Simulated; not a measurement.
# SnGe31 defect cell: relaxing cell and atoms and phonons, part 2 of 2

The task, for SnGe31 defect cell: 2 runs in a chain (relaxing cell and atoms and phonons).

DFT PBEsol, scalar-relativistic, plane waves, PAW. The steps go on from the part before.

## 3. Phonons

It takes the final geometry of step 2.

The input, input.yaml:

```yaml
crystal:
  lattice:
    - [-5.7044052587, 5.7044052587, 5.7044052587]
    - [5.7044052587, -5.7044052587, 5.7044052587]
    - [5.7044052587, 5.7044052587, -5.7044052587]
  atoms:
    - { symbol: Sn, position: [0.0, 0.0, 0.0] }
    - { symbol: Ge, position: [0.0, 0.0, 0.7369264611] }
    - { symbol: Ge, position: [0.0, 0.2510908257, 0.4988476998] }
    - { symbol: Ge, position: [0.0, 0.2516517481, 0.7477548476] }
    - { symbol: Ge, position: [0.0, 0.4988476998, 0.2510908257] }
    - { symbol: Ge, position: [0.0, 0.5, 0.5] }
    - { symbol: Ge, position: [0.0, 0.7369264611, 0.0] }
    - { symbol: Ge, position: [0.0, 0.7477548476, 0.2516517481] }
    - { symbol: Ge, position: [0.2510908257, 0.0, 0.4988476998] }
    - { symbol: Ge, position: [0.2516517481, 0.0, 0.7477548476] }
    - { symbol: Ge, position: [0.2630735389, 0.2630735389, 0.2630735389] }
    - { symbol: Ge, position: [0.2522451524, 0.2522451524, 0.5038969005] }
    - { symbol: Ge, position: [0.2510908257, 0.4988476998, 0.0] }
    - { symbol: Ge, position: [0.2522451524, 0.5038969005, 0.2522451524] }
    - { symbol: Ge, position: [0.2516517481, 0.7477548476, 0.0] }
    - { symbol: Ge, position: [0.2477568741, 0.7489091743, 0.7489091743] }
    - { symbol: Ge, position: [0.4988476998, 0.0, 0.2510908257] }
    - { symbol: Ge, position: [0.5, 0.0, 0.5] }
    - { symbol: Ge, position: [0.4988476998, 0.2510908257, 0.0] }
    - { symbol: Ge, position: [0.5038969005, 0.2522451524, 0.2522451524] }
    - { symbol: Ge, position: [0.5, 0.5, 0.0] }
    - { symbol: Ge, position: [0.5011523002, 0.5011523002, 0.7522431259] }
    - { symbol: Ge, position: [0.5011523002, 0.7522431259, 0.5011523002] }
    - { symbol: Ge, position: [0.4961030995, 0.7483482519, 0.7483482519] }
    - { symbol: Ge, position: [0.7369264611, 0.0, 0.0] }
    - { symbol: Ge, position: [0.7477548476, 0.0, 0.2516517481] }
    - { symbol: Ge, position: [0.7477548476, 0.2516517481, 0.0] }
    - { symbol: Ge, position: [0.7489091743, 0.2477568741, 0.7489091743] }
    - { symbol: Ge, position: [0.7522431259, 0.5011523002, 0.5011523002] }
    - { symbol: Ge, position: [0.7483482519, 0.4961030995, 0.7483482519] }
    - { symbol: Ge, position: [0.7489091743, 0.7489091743, 0.2477568741] }
    - { symbol: Ge, position: [0.7483482519, 0.7483482519, 0.4961030995] }
scf:
  occupations: { method: gaussian, width: 0.03 }
output: {}
hamiltonian:
  xc: pbesol
kpoints:
  mp_grid: { grid: [4, 4, 4] }
phonons:
  method: fd
  supercell: [1, 1, 1]
  rigid_motions: translations
  eigenvectors: true
```

On the command line:

```sh
$ dft run input.yaml --threads 8 --pin off --max-ram 12288MiB --backend cpu --events-out ev --progress --plain --runs-dir out
```

The log of the run:

```text
Warning: RAYON_NUM_THREADS=8 ignored (pool sized by the plan → 8); use --threads N
Engine: dft, x86_64-unknown-linux-gnu
Pseudopotentials: kind: paw
Pseudopotential: Sn, paw, valence charge 14, recommended cutoff 420 eV (normal), Sn.paw
Pseudopotential: Ge, paw, valence charge 14, recommended cutoff 420 eV (normal), Ge.paw
Functional definition: PBEsol
  exchange = pbesol_x
  correlation = pbesol_c
Crystal: 32 atoms, lattice volume = 742.491 Å³
Basis set: ecut = 420 eV, 14579 PW (Γ), exchange–correlation on 144×144×144 points (8 copies of the dense FFT grid, shifted against one another)
Bands: 269, of which v1, the nominal top of the filled ones, is band 224 counted from 1 (223 counted from 0)
Symmetry: 24 space group operations
k-points: 8 of 64 (time reversal used)
Non-local potential: Sn, projectors of the file, l = 0: 2, l = 1: 2, l = 2: 2, l = 3: 2
Non-local potential: Ge, projectors of the file, l = 0: 2, l = 1: 2, l = 2: 3, l = 3: 1
PAW form: soft (Blöchl's): semilocal exchange-correlation on the pseudo side does not see the compensation charge
PAW frozen core: Sn, regenerated for the run's functional, and the local potential with it (the file was generated under x = pbe(κ = 0.804, μ = 0.2195149727645171), c = pbe(β = 0.06672455060314922))
PAW frozen core: Ge, regenerated for the run's functional, and the local potential with it (the file was generated under x = pbe(κ = 0.804, μ = 0.2195149727645171), c = pbe(β = 0.06672455060314922))
PAW one-centre angular grid: Sn, 590 points (default); XC on 64 Gauss nodes
PAW one-centre angular grid: Ge, 590 points (default); XC on 64 Gauss nodes
Initial density: superposition of atomic densities (neutral atoms: chi_scale 0, normalization atom), corrected by the library's trained network
Initial wavefunctions: pseudopotential atomic-orbital guess
Functional: x = pbesol(κ = 0.804, μ = 0.12345679012345678), c = pbesol(β = 0.046)
SCF iter   1: F=—  HF=-137807.963033 eV  |F-HF|=—  |Δ(HF+E_count)|=         —  Δρ=2.69e-3  dr2=6.58e-2  ethr=1.77e-3  ⟨swp⟩=6.0  Hψ=7593  notcnv=0  defer=16
preconditioner: auto → LDOS  [insulator: Δε(μ)=0.090 eV  Ē_g=22.184 eV  σ=0.030 eV  W_gap=0.67  n_scr=200 (ndim 8)  ℏωp=28.8 eV  f_vac=0.078  D(μ)=3.22/eV (n_scr^D=12)  ε∞_Penn≈2.7  β→1.0]
SCF iter   2: F=—  HF=-137807.936197 eV  |F-HF|=—  |Δ(HF+E_count)|=   2.68e-2  Δρ=6.95e-4  dr2=6.19e-3  ethr=1.47e-5  ⟨swp⟩=3.0  Hψ=4323  notcnv=0  defer=309
SCF iter   3: F=—  HF=-137807.934331 eV  |F-HF|=—  |Δ(HF+E_count)|=   1.87e-3  Δρ=4.57e-4  dr2=1.88e-3  ethr=1.38e-6  ⟨swp⟩=2.0  Hψ=3647  notcnv=0  defer=309
SCF iter   4: F=—  HF=-137807.933213 eV  |F-HF|=—  |Δ(HF+E_count)|=   1.12e-3  Δρ=1.06e-4  dr2=8.16e-5  ethr=4.19e-7  ⟨swp⟩=2.0  Hψ=3639  notcnv=0  defer=309
SCF iter   5: F=—  HF=-137807.933149 eV  |F-HF|=—  |Δ(HF+E_count)|=   6.45e-5  Δρ=2.52e-5  dr2=2.75e-5  ethr=1.82e-8  ⟨swp⟩=2.0  Hψ=3639  notcnv=0  defer=309
SCF iter   6: F=—  HF=-137807.933379 eV  |F-HF|=—  |Δ(HF+E_count)|=   2.31e-4  Δρ=4.11e-6  dr2=1.28e-7  ethr=6.14e-9  ⟨swp⟩=2.0  Hψ=2301  notcnv=0  defer=309
SCF iter   7: F=—  HF=-137807.933379 eV  |F-HF|=—  |Δ(HF+E_count)|=   2.16e-7  Δρ=1.30e-6  dr2=1.05e-8  ethr=2.85e-11  ⟨swp⟩=2.0  Hψ=3639  notcnv=0  defer=309
SCF iter   8: F=—  HF=-137807.933379 eV  |F-HF|=—  |Δ(HF+E_count)|=   9.43e-9  Δρ=3.64e-7  dr2=1.70e-9  ethr=2.35e-12  ⟨swp⟩=2.0  Hψ=3639  notcnv=0  defer=309
SCF iter   9: F=—  HF=-137807.933379 eV  |F-HF|=—  |Δ(HF+E_count)|=  2.33e-10  Δρ=8.66e-8  dr2=8.82e-11  ethr=1.00e-12  ⟨swp⟩=2.0  Hψ=3092  notcnv=0  defer=309
SCF iter  10: F=-137807.933379 eV  HF=-137807.933379 eV  |F-HF|=0.00e0  |Δ(HF+E_count)|=    0.00e0  Δρ=1.99e-8  dr2=3.28e-12  ethr=1.00e-12  ⟨swp⟩=10.1  Hψ=9971  notcnv=0
SCF 1 converged in 10 iterations: F = -137807.933379 eV  dr2 = 3.28e-12
Symmetry: 4 space group operations
k-points: 18 of 64 (time reversal used)
[... 11 lines left out ...]
SCF 2 converged in 7 iterations: F = -137807.933347 eV  dr2 = 2.45e-12
Symmetry: 1 space group operations
k-points: 36 of 64 (time reversal used)
[... 8 lines left out ...]
SCF 3 converged in 7 iterations: F = -137807.933346 eV  dr2 = 2.59e-12
Symmetry: 2 space group operations
k-points: 24 of 64 (time reversal used)
[... 9 lines left out ...]
SCF 4 converged in 7 iterations: F = -137807.933350 eV  dr2 = 2.60e-12
[... 5 lines left out ...]
SCF 5 converged in 4 iterations: F = -137807.933342 eV  dr2 = 7.56e-13
[... 8 lines left out ...]
SCF 6 converged in 7 iterations: F = -137807.933348 eV  dr2 = 3.00e-12
[... 5 lines left out ...]
SCF 7 converged in 4 iterations: F = -137807.933346 eV  dr2 = 1.01e-12
[... 8 lines left out ...]
SCF 8 converged in 7 iterations: F = -137807.933346 eV  dr2 = 2.59e-12
[... 5 lines left out ...]
SCF 9 converged in 4 iterations: F = -137807.933347 eV  dr2 = 8.49e-13
[... 8 lines left out ...]
SCF 10 converged in 7 iterations: F = -137807.933346 eV  dr2 = 2.30e-12
[... 5 lines left out ...]
SCF 11 converged in 4 iterations: F = -137807.933346 eV  dr2 = 5.38e-13
[... 8 lines left out ...]
SCF 12 converged in 7 iterations: F = -137807.933347 eV  dr2 = 2.79e-12
[... 5 lines left out ...]
SCF 13 converged in 4 iterations: F = -137807.933346 eV  dr2 = 4.65e-13
SCF converged after 10 iterations
Free energy (F): -137807.933379 eV
Harris-Foulkes:  -137807.933379 eV  (|F-HF|=0.00e0)
Internal energy: -137807.931932 eV  (E = F + TS)
E sigma→0 (E₀):  -137807.932656 eV
Entropy (-TS):   -0.001447 eV (-0.045 meV/atom)
Fermi energy:    8.290252 eV
--- Per-component energies (eV) ---
  E_band       = -4863.497215
  E_kinetic    = 3643.306539
  E_local      = -78145.224095  (includes V_loc(G=0)·N_el)
  E_nonlocal   = 12991.766766
  E_hartree    = 34407.187620
  E_xc         = -2701.611793
  E_vxc        = -2101.579631  (∫ρ·V_xc dr)
  E_paw        = -65417.483108  (= ΣΔE_a)
  E_vpaw       = -10066.150274  (= ΣTr[D̂ρ^β])
  E_aug_tail   = 0.008371  (compensation charges beyond the density's cutoff)
  E_ewald      = -42614.623095
  E_core_change = 28.740863  (= ΣΔE_core)
  E_smearing   = -0.001447  (= −TS)
  E_closure    = -0.000000  (closes the sum)
  Σ components = -137807.933379   (vs F -137807.933379, Δ=0.00e0)
--- Forces (eV/Å), atoms counted from 1 ---
  atom   1  Sn    -0.00000000     0.00000000     0.00000000
  atom   2  Ge     0.00159976     0.00159976    -0.00159976
  atom   3  Ge     0.00025339    -0.00016438     0.00016438
  atom   4  Ge     0.00011309     0.00009815    -0.00009815
  atom   5  Ge     0.00025339     0.00016438    -0.00016438
  atom   6  Ge    -0.00000000    -0.00000000     0.00000000
  atom   7  Ge     0.00159976    -0.00159976     0.00159976
  atom   8  Ge     0.00011309    -0.00009815     0.00009815
  atom   9  Ge    -0.00016438     0.00025339     0.00016438
  atom  10  Ge     0.00009815     0.00011309    -0.00009815
  atom  11  Ge    -0.00159976    -0.00159976    -0.00159976
  atom  12  Ge    -0.00009815    -0.00009815    -0.00011309
  atom  13  Ge    -0.00016438     0.00016438     0.00025339
  atom  14  Ge    -0.00009815    -0.00011309    -0.00009815
  atom  15  Ge     0.00009815    -0.00009815     0.00011309
  atom  16  Ge    -0.00025339    -0.00016438    -0.00016438
  atom  17  Ge     0.00016438     0.00025339    -0.00016438
  atom  18  Ge    -0.00000000     0.00000000    -0.00000000
  atom  19  Ge     0.00016438    -0.00016438     0.00025339
  atom  20  Ge    -0.00011309    -0.00009815    -0.00009815
  atom  21  Ge    -0.00000000    -0.00000000    -0.00000000
  atom  22  Ge     0.00016438     0.00016438    -0.00025339
  atom  23  Ge     0.00016438    -0.00025339     0.00016438
  atom  24  Ge    -0.00011309     0.00009815     0.00009815
  atom  25  Ge    -0.00159976     0.00159976     0.00159976
  atom  26  Ge    -0.00009815     0.00011309     0.00009815
  atom  27  Ge    -0.00009815     0.00009815     0.00011309
  atom  28  Ge    -0.00016438    -0.00025339    -0.00016438
  atom  29  Ge    -0.00025339     0.00016438     0.00016438
  atom  30  Ge     0.00009815    -0.00011309     0.00009815
  atom  31  Ge    -0.00016438    -0.00016438    -0.00025339
  atom  32  Ge     0.00009815     0.00009815    -0.00011309
  max |Σ_I F_I| component: 1.91e-17 eV/Å
--- Band table (eV; the first three rows and the last of 8) ---
[... 4 lines left out ...]
--- Phonons: 12 displaced members + reference (amplitude 0.0025 Å, Σ member SCF iterations 69) ---
  symmetry images taken by strict's conditions (phonons.symmetry_images: auto; settled by no image being taken that strict refuses)
  ASR residual: 2.067e-4 → 0.000e0 eV/Å²; symmetrization residual: 3.026e-5 eV/Å²
  largest component of a force at the reference: 1.6e-3 eV/Å
  ASR residual per site (eV/Å²): 1.34e-4 3.36e-5 8.68e-5 6.78e-5 8.68e-5 2.07e-4 3.36e-5 6.78e-5 8.68e-5 6.78e-5 3.36e-5 6.78e-5 8.68e-5 6.78e-5 6.78e-5 8.68e-5 8.68e-5 2.07e-4 8.68e-5 6.78e-5 2.07e-4 8.68e-5 8.68e-5 6.78e-5 3.36e-5 6.78e-5 6.78e-5 8.68e-5 8.68e-5 6.78e-5 8.68e-5 6.78e-5
  Γ frequencies (cm⁻¹): 0.00 0.00 0.00 62.62 62.62 62.62 69.59 69.59 69.59 69.87 69.87 71.45 71.45 71.45 71.68 71.68 71.68 71.69 71.94 71.94 71.94 95.34 95.34 95.34 99.15 99.15 99.51 99.51 99.51 99.76 99.76 99.76 100.45 151.57 151.57 151.57 153.29 153.29 153.29 155.92 155.92 155.92 156.68 156.68 158.60 218.74 218.74 218.74 224.93 224.93 227.94 228.21 228.21 228.21 230.12 230.90 230.90 230.90 232.76 232.76 233.66 233.66 233.66 250.94 250.94 250.94 257.02 257.02 257.02 261.62 262.08 262.08 262.08 265.07 265.07 265.07 265.25 265.25 265.25 265.29 265.29 267.02 267.02 267.02 271.61 271.61 271.61 271.79 272.65 272.65 273.57 273.57 273.57 275.09 275.09 275.09
  density of states and harmonic sums: on the 8×8×8 q-mesh, interpolated from the force constants of a 1×1×1 supercell (no non-analytic term)
  largest difference from the sums on the solved wave vectors: F 8.91e-1 eV, S 1.15e-3 and C_V 2.90e-4 eV/K
  zero-point energy: 1.066864 eV/cell   skipped modes (ω ≤ 0): 3   left out of the sums: 6.10e-5 of the cell's modes: C_V's classical limit lies that fraction below 3 k_B per atom; for a crystal, a wire or a layer, F and S can be off by more, and a phonons.interpolated_qmesh denser along its periods is the remedy for the sampling
```

Run time: 17 min. Hardware: 8 threads of Intel Xeon Platinum 8259CL at 2.50GHz (Skylake/Cascade Lake), shared host; peak memory 9.7 GiB.

The optical modes at Γ, the three translations left out (i: imaginary):

| cm⁻¹ | THz | modes |
| --- | --- | --- |
| 63 | 1.88 | 3 |
| 70 | 2.09 | 3 |
| 70 | 2.09 | 2 |
| 71 | 2.14 | 3 |
| 72 | 2.15 | 4 |
| 72 | 2.16 | 3 |
| 95 | 2.86 | 3 |
| 99 | 2.97 | 2 |
| 100 | 2.98 | 3 |
| 100 | 2.99 | 3 |
| 100 | 3.01 | 1 |
| 152 | 4.54 | 3 |
| 153 | 4.60 | 3 |
| 156 | 4.67 | 3 |
| 157 | 4.70 | 2 |
| 159 | 4.75 | 1 |
| 219 | 6.56 | 3 |
| 225 | 6.74 | 2 |
| 228 | 6.83 | 1 |
| 228 | 6.84 | 3 |
| 230 | 6.90 | 1 |
| 231 | 6.92 | 3 |
| 233 | 6.98 | 2 |
| 234 | 7.00 | 3 |
| 251 | 7.52 | 3 |
| 257 | 7.71 | 3 |
| 262 | 7.84 | 1 |
| 262 | 7.86 | 3 |
| 265 | 7.95 | 3 |
| 265 | 7.95 | 5 |
| 267 | 8.01 | 3 |
| 272 | 8.14 | 3 |
| 272 | 8.15 | 1 |
| 273 | 8.17 | 2 |
| 274 | 8.20 | 3 |
| 275 | 8.25 | 3 |

Displacements in the lowest optical mode (63 cm⁻¹), eigenvector over the root of the mass, scaled so that the longest move is 1. It is one member of a degenerate level, so its direction within the level is arbitrary.

| atom | x | y | z |
| --- | --- | --- | --- |
| Sn1 | 0.00 | -0.43 | 0.90 |
| Ge2 | -0.46 | -0.41 | 0.36 |
| Ge3 | 0.04 | -0.20 | 0.06 |
| Ge4 | 0.02 | -0.19 | 0.07 |
| Ge5 | -0.04 | -0.20 | 0.06 |
| Ge6 | 0.00 | -0.09 | 0.20 |
| Ge7 | 0.46 | -0.41 | 0.36 |
| Ge8 | -0.02 | -0.19 | 0.07 |
| Ge9 | -0.21 | 0.13 | -0.05 |
| Ge10 | -0.21 | 0.15 | -0.01 |
| Ge11 | 0.16 | 0.21 | 0.07 |
| Ge12 | -0.07 | 0.04 | -0.29 |
| Ge13 | 0.08 | 0.04 | -0.22 |
| Ge14 | 0.19 | 0.13 | -0.04 |
| Ge15 | 0.12 | -0.01 | -0.31 |
| Ge16 | 0.01 | 0.24 | -0.14 |
| Ge17 | -0.23 | 0.07 | -0.03 |
| Ge18 | 0.00 | 0.08 | 0.20 |
| Ge19 | 0.12 | 0.00 | -0.20 |
| Ge20 | -0.01 | 0.21 | -0.12 |
| Ge21 | 0.00 | -0.09 | -0.16 |
| Ge22 | -0.12 | 0.00 | -0.20 |
| Ge23 | 0.23 | 0.07 | -0.03 |
| Ge24 | 0.01 | 0.21 | -0.12 |
| Ge25 | -0.16 | 0.21 | 0.07 |
| Ge26 | -0.19 | 0.13 | -0.04 |
| Ge27 | 0.07 | 0.04 | -0.29 |
| Ge28 | 0.21 | 0.13 | -0.05 |
| Ge29 | -0.01 | 0.24 | -0.14 |
| Ge30 | 0.21 | 0.15 | -0.01 |
| Ge31 | -0.08 | 0.04 | -0.22 |
| Ge32 | -0.12 | -0.01 | -0.31 |

Displacements in the highest mode (275 cm⁻¹), eigenvector over the root of the mass, scaled so that the longest move is 1. It is one member of a degenerate level, so its direction within the level is arbitrary.

| atom | x | y | z |
| --- | --- | --- | --- |
| Sn1 | 0.00 | 0.00 | 0.01 |
| Ge2 | -0.14 | -0.39 | -0.47 |
| Ge3 | 0.13 | 0.11 | 0.31 |
| Ge4 | 0.13 | -0.11 | -0.07 |
| Ge5 | -0.13 | 0.11 | 0.31 |
| Ge6 | 0.00 | -0.27 | -0.64 |
| Ge7 | 0.14 | -0.39 | -0.47 |
| Ge8 | -0.13 | -0.11 | -0.07 |
| Ge9 | 0.16 | 0.17 | 0.13 |
| Ge10 | -0.29 | 0.20 | 0.16 |
| Ge11 | 0.33 | 0.08 | -0.27 |
| Ge12 | -0.41 | -0.46 | -0.12 |
| Ge13 | 0.44 | -0.32 | -0.03 |
| Ge14 | -0.09 | -0.23 | -0.21 |
| Ge15 | -0.49 | 0.44 | 0.06 |
| Ge16 | 0.31 | 0.16 | 0.33 |
| Ge17 | -0.21 | -0.27 | 0.51 |
| Ge18 | 0.00 | 0.40 | -0.64 |
| Ge19 | -0.46 | 0.58 | -0.21 |
| Ge20 | -0.30 | 0.09 | 0.02 |
| Ge21 | 0.00 | -0.27 | 0.96 |
| Ge22 | 0.46 | 0.58 | -0.21 |
| Ge23 | 0.21 | -0.27 | 0.51 |
| Ge24 | 0.30 | 0.09 | 0.02 |
| Ge25 | -0.33 | 0.08 | -0.27 |
| Ge26 | 0.09 | -0.23 | -0.21 |
| Ge27 | 0.41 | -0.46 | -0.12 |
| Ge28 | -0.16 | 0.17 | 0.13 |
| Ge29 | -0.31 | 0.16 | 0.33 |
| Ge30 | 0.29 | 0.20 | 0.16 |
| Ge31 | -0.44 | -0.32 | -0.03 |
| Ge32 | 0.49 | 0.44 | 0.06 |

## 4. Summary of results

What follows sums up all 2 parts.

```
step  energy (eV)  gap on the mesh (eV)     time
   2  -137807.933                   n/a  2.2 min
```

| quantity | value |
| --- | --- |
| optical modes at Γ | 63 to 275 cm⁻¹ |

In words: All optical modes at Γ are real, so no distortion that keeps the cell lowers the energy to second order; that says nothing of other wave vectors.
